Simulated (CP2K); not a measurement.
# A workflow on GeSiH3F3 (SMILES F[Si](F)(F)[GeH3])

Wanted: a structure relaxation (AM1), then molecular dynamics (AM1) of GeSiH3F3. 

Program for the calculation: CP2K 2026.2.

7 further runs of the same task are left out: 4 that didn't finish, 3 set aside as unsound or not needed.

## 1. The molecule

GeSiH3F3: 8 atoms, total charge 0, spin state singlet. As SMILES, `F[Si](F)(F)[GeH3]`. The shape is that of a PBE0-D4/def2-TZVP optimisation. The run starts from this shape.

Bond lengths: F1–Si2 1.581 Å, Si2–F3 1.581 Å, Si2–F4 1.581 Å, Si2–Ge5 2.364 Å, Ge5–H6 1.533 Å, Ge5–H7 1.533 Å, Ge5–H8 1.533 Å. Some angles: F1–Si2–F3 107.0°, F1–Si2–F4 107.0°, F1–Si2–Ge5 111.9°, F3–Si2–F4 107.0°, F3–Si2–Ge5 111.9°, F4–Si2–Ge5 111.9°, Si2–Ge5–H6 109.1°, Si2–Ge5–H7 109.1°, Si2–Ge5–H8 109.1°, H6–Ge5–H7 109.8°.

## 2. A structure relaxation at AM1 (run 1)

The input, qs.inp:

```
&GLOBAL
   PROJECT_NAME qs
   RUN_TYPE GEO_OPT
   PRINT_LEVEL LOW
&END

&FORCE_EVAL
   METHOD QS
   &DFT
      CHARGE 0
      MULTIPLICITY 1
      &QS
         METHOD AM1
         EPS_DEFAULT 1.0E-10
         &SE
            &COULOMB
               CUTOFF [angstrom] 50
               RC_RANGE [angstrom] 0
            &END
            &EXCHANGE
               CUTOFF [angstrom] 50
               RC_RANGE [angstrom] 0
            &END
         &END
      &END
      ! isolated system
      &POISSON
         PERIODIC NONE
         POISSON_SOLVER ANALYTIC
      &END
      ! SCF settings
      &SCF
         SCF_GUESS ATOMIC
         EPS_SCF 1.0E-07
         MAX_SCF 100
         ADDED_MOS 2
         &DIAGONALIZATION
            ALGORITHM STANDARD
         &END
         &MIXING
            METHOD DIRECT_P_MIXING
            ALPHA 0.4
         &END
      &END
      ! extra output
      &PRINT
         &MOMENTS
            PERIODIC F
            REFERENCE COM
            MAX_MOMENT 1
         &END
         &MULLIKEN OFF
         &END
         &HIRSHFELD OFF
         &END
      &END
   &END
   ! atoms, cell and kinds
   &SUBSYS
      &CELL
         ABC [angstrom] 19.6 19.8 18.5
         PERIODIC NONE
      &END
      &COORD
         UNIT bohr
         F      3.3984835    -1.1374262     2.3974955
         Si     1.0871594    -1.7961847     0.6222868
         F     -0.6791676    -3.6634231     2.1457840
         F      2.1786652    -3.3268628    -1.7001866
         Ge    -1.1041670     1.8708289    -0.6848367
         H     -2.0790767     3.2758402     1.6529434
         H     -3.3319651     1.0950963    -2.3655592
         H      0.7041120     3.5746059    -2.1733740
      &END
      &TOPOLOGY
         &CENTER_COORDINATES
         &END
      &END
   &END
&END

&MOTION
   &GEO_OPT
      OPTIMIZER LBFGS
      MAX_ITER 100
      MAX_FORCE 4.5E-04
      RMS_FORCE 3.0E-04
   &END
   &PRINT
      &TRAJECTORY
         &EACH
            GEO_OPT 1
         &END
      &END
      &FORCES ON
         &EACH
            GEO_OPT 1
         &END
      &END
      &RESTART OFF
      &END
      &RESTART_HISTORY OFF
      &END
   &END
&END
```

Command:

```console
$ OMP_NUM_THREADS=1 cp2k.psmp -i qs.inp > qs.out 2>&1
```

Standard output:

```text
CP2K| version string:                                       CP2K version 2026.2
[...]
 GLOBAL| Method name                                                        CP2K
[...]
 GLOBAL| Run type                                                        GEO_OPT
[...]
                             - Atoms:                                          8
[...]
                             - Spherical basis functions:                     23
[...]
 Number of electrons:                                                         32
[...]
     1 P_Mix/Diag. 0.40E+00    0.0     0.69822615       -56.8428044572 -5.68E+01
[...]
  *** SCF run converged in    21 steps ***
[...]
 ENERGY| Total FORCE_EVAL ( QS ) energy [hartree]            -61.299014520547907
[...]
 OPT| Step number                                                              1
[...]
 OPT| Total energy [hartree]                                      -61.3004196709
[...]
 OPT| Step number                                                              5
[...]
 OPT| Total energy [hartree]                                      -61.3005017754
[...]
 OPT| Step number                                                              6
[...]
 OPT| Total energy [hartree]                                      -61.3005025565
[...]
 ***                    GEOMETRY OPTIMIZATION COMPLETED                      ***
[...]
    17 DIIS/Diag.  0.73E-07    0.0     0.00000010       -61.3005025565 -5.68E-14
  *** SCF run converged in    17 steps ***
  Core-core repulsion energy [eV]:                           2224.96897488600325
  Core Hamiltonian energy [eV]:                             -2837.16859856876681
  Two-electron integral energy [eV]:                        -2111.74376396432490
  Electronic energy [eV]:                                   -3893.04048055092971
  Total energy [eV]:                                        -1668.07150566492624
  Atomic reference energy [eV]:                              1656.58808764079868
  Heat of formation [kcal/mol]:                              -264.81393160024697
[...]
 SE_DIPOLE| Moment [Debye]         -0.11668515       0.19480019      -0.06807776
 SE_DIPOLE| Derivative [a.u.]       0.00000000       0.00000000       0.00000000
 ENERGY| Total FORCE_EVAL ( QS ) energy [hartree]            -61.300502556507141
[...]
```

Run time: 1.1 s. Hardware: 1 thread of Intel Xeon 6975P-C (Granite Rapids), shared host; peak memory 0.19 GiB.

The path in brief:

```csv
step,energy from the first frame kept (eV),largest force (eV/Å)
1,0.0000,0.1941
2,-0.0011,0.1525
3,-0.0020,0.0551
4,-0.0022,0.0255
5,-0.0022,0.0474
6,-0.0023,0.0198
7,-0.0023,0.0198
```

After the run. Bond lengths: F1–Si2 1.601 Å, Si2–F3 1.601 Å, Si2–F4 1.601 Å, Si2–Ge5 2.336 Å, Ge5–H6 1.544 Å, Ge5–H7 1.544 Å, Ge5–H8 1.544 Å. Some angles: F1–Si2–F3 106.6°, F1–Si2–F4 106.6°, F1–Si2–Ge5 112.2°, F3–Si2–F4 106.6°, F3–Si2–Ge5 112.2°, F4–Si2–Ge5 112.3°, Si2–Ge5–H6 109.6°, Si2–Ge5–H7 109.6°, Si2–Ge5–H8 109.6°, H6–Ge5–H7 109.3°.

## 3. Molecular dynamics at AM1 (LANGEVIN dynamics) (run 2)

The input, calc.inp:

```
&GLOBAL
    PROJECT calc
    RUN_TYPE MD
    PRINT_LEVEL LOW
    SEED 5081
&END GLOBAL

&MOTION
    &MD
        ENSEMBLE LANGEVIN
        STEPS 80
        TIMESTEP 0.5
        TEMPERATURE 500
        &LANGEVIN
            GAMMA 0.01
        &END LANGEVIN
    &END MD
    &PRINT
        &TRAJECTORY
            &EACH
                MD 1
            &END EACH
        &END TRAJECTORY
        &FORCES ON
            &EACH
                MD 1
            &END EACH
        &END FORCES
        &RESTART OFF
        &END RESTART
        &RESTART_HISTORY OFF
        &END RESTART_HISTORY
    &END PRINT
&END MOTION

&FORCE_EVAL
    METHOD QUICKSTEP
    &DFT
        &QS
            METHOD AM1
            EPS_DEFAULT 1.0E-10
            &SE
                &COULOMB
                    CUTOFF [angstrom] 50
                    RC_RANGE [angstrom] 0
                &END COULOMB
                &EXCHANGE
                    CUTOFF [angstrom] 50
                    RC_RANGE [angstrom] 0
                &END EXCHANGE
            &END SE
        &END QS
        &POISSON
            PERIODIC NONE
            POISSON_SOLVER ANALYTIC
        &END POISSON
        &SCF
            SCF_GUESS ATOMIC
            EPS_SCF 1.0E-07
            MAX_SCF 100
            ADDED_MOS 2
            &DIAGONALIZATION
                ALGORITHM STANDARD
            &END DIAGONALIZATION
            &MIXING
                METHOD DIRECT_P_MIXING
                ALPHA 0.4
            &END MIXING
        &END SCF
        &PRINT
            &MOMENTS
                PERIODIC F
                REFERENCE COM
                MAX_MOMENT 1
            &END MOMENTS
            &MULLIKEN OFF
            &END MULLIKEN
            &HIRSHFELD OFF
            &END HIRSHFELD
        &END PRINT
    &END DFT
    &SUBSYS
        &CELL
            ABC 19.6 19.8 18.5
            PERIODIC NONE
        &END CELL
        &COORD
            UNIT bohr
            F     21.9047982    17.6259234    19.8774735
            Si    19.5597917    16.9788831    18.0781198
            F     17.7870037    15.0749632    19.6233186
            F     20.6729462    15.4150554    15.7396366
            Ge    17.3944244    20.6024670    16.7866961
            H     16.4022502    22.0355729    19.1265228
            H     15.1439968    19.8455050    15.0909314
            H     19.1972874    22.3356822    15.2838403
        &END COORD
        &TOPOLOGY
            &CENTER_COORDINATES
            &END CENTER_COORDINATES
        &END TOPOLOGY
    &END SUBSYS
&END FORCE_EVAL
```

Command:

```console
$ OMP_NUM_THREADS=1 cp2k.psmp calc.inp > calc.out
```

Standard output:

```text
CP2K| version string:                                       CP2K version 2026.2
[...]
 GLOBAL| Method name                                                        CP2K
[...]
 GLOBAL| Run type                                                             MD
[...]
                             - Atoms:                                          8
[...]
                             - Spherical basis functions:                     23
[...]
 Number of electrons:                                                         32
[...]
     1 P_Mix/Diag. 0.40E+00    0.0     0.69615987       -56.8847067712 -5.69E+01
[...]
  *** SCF run converged in    23 steps ***
[...]
 ENERGY| Total FORCE_EVAL ( QS ) energy [hartree]            -61.300502556894500
[...]
 MD| Step number                                                               1
[...]
    15 DIIS/Diag.  0.42E-07    0.0     0.00000008       -61.2890409736 -6.39E-14
  *** SCF run converged in    15 steps ***
  Core-core repulsion energy [eV]:                           2210.32858883410063
  Core Hamiltonian energy [eV]:                             -2836.92532560353493
  Two-electron integral energy [eV]:                        -2082.32576672576170
  Electronic energy [eV]:                                   -3878.08820896641646
  Total energy [eV]:                                        -1667.75962013231538
  Atomic reference energy [eV]:                              1656.58808764079868
  Heat of formation [kcal/mol]:                              -257.62167978755394
[...]
 SE_DIPOLE| Moment [Debye]          0.84479067      -0.65016495       0.99401845
 SE_DIPOLE| Derivative [a.u.]       0.00004345      -0.00019999       0.00015491
 ENERGY| Total FORCE_EVAL ( QS ) energy [hartree]            -61.289040973580846
[...]
 MD| Temperature [K]                             337.276368           421.748695
[...]
```

Wall time 2.6 s (1 thread of Intel Xeon 6975P-C (Granite Rapids), shared host); peak memory 0.19 GiB.

Steps, from the record of the run:

```csv
step,potential energy change (eV),largest force (eV/Å),temperature (K)
0,0.0000,0.0198,500
4,0.0536,1.1982,453
8,0.1203,1.7475,395
12,0.1176,2.0839,479
16,0.0945,2.4881,490
20,0.1178,2.7162,510
24,0.1615,2.5205,427
28,0.1642,1.9738,398
32,0.1328,1.6231,440
36,0.1323,1.5989,377
40,0.1773,2.3278,363
44,0.2251,3.1048,339
48,0.2254,3.5474,369
52,0.1818,3.1450,367
56,0.1526,2.0815,431
60,0.1509,1.3267,461
64,0.1567,1.2707,507
68,0.1870,2.0812,454
72,0.2499,2.8019,376
76,0.3063,3.1796,289
80,0.3119,3.1307,337
```

## 4. What came out

| quantity | value |
| --- | --- |
| run 1, AM1: total energy at the end | -61.30050 Eh |
| run 1, AM1: dipole moment | 0.24 D |
| run 1, AM1: heat of formation | -264.8 kcal/mol |
| run 2, AM1: potential energy of the last frame | -61.28904 Eh |

In words: The optimisation (run 1, AM1) took 6 steps. The run spans only 40 fs, so it is not equilibrated: the temperature averages 396 K over its second half, against 500 K at the start.
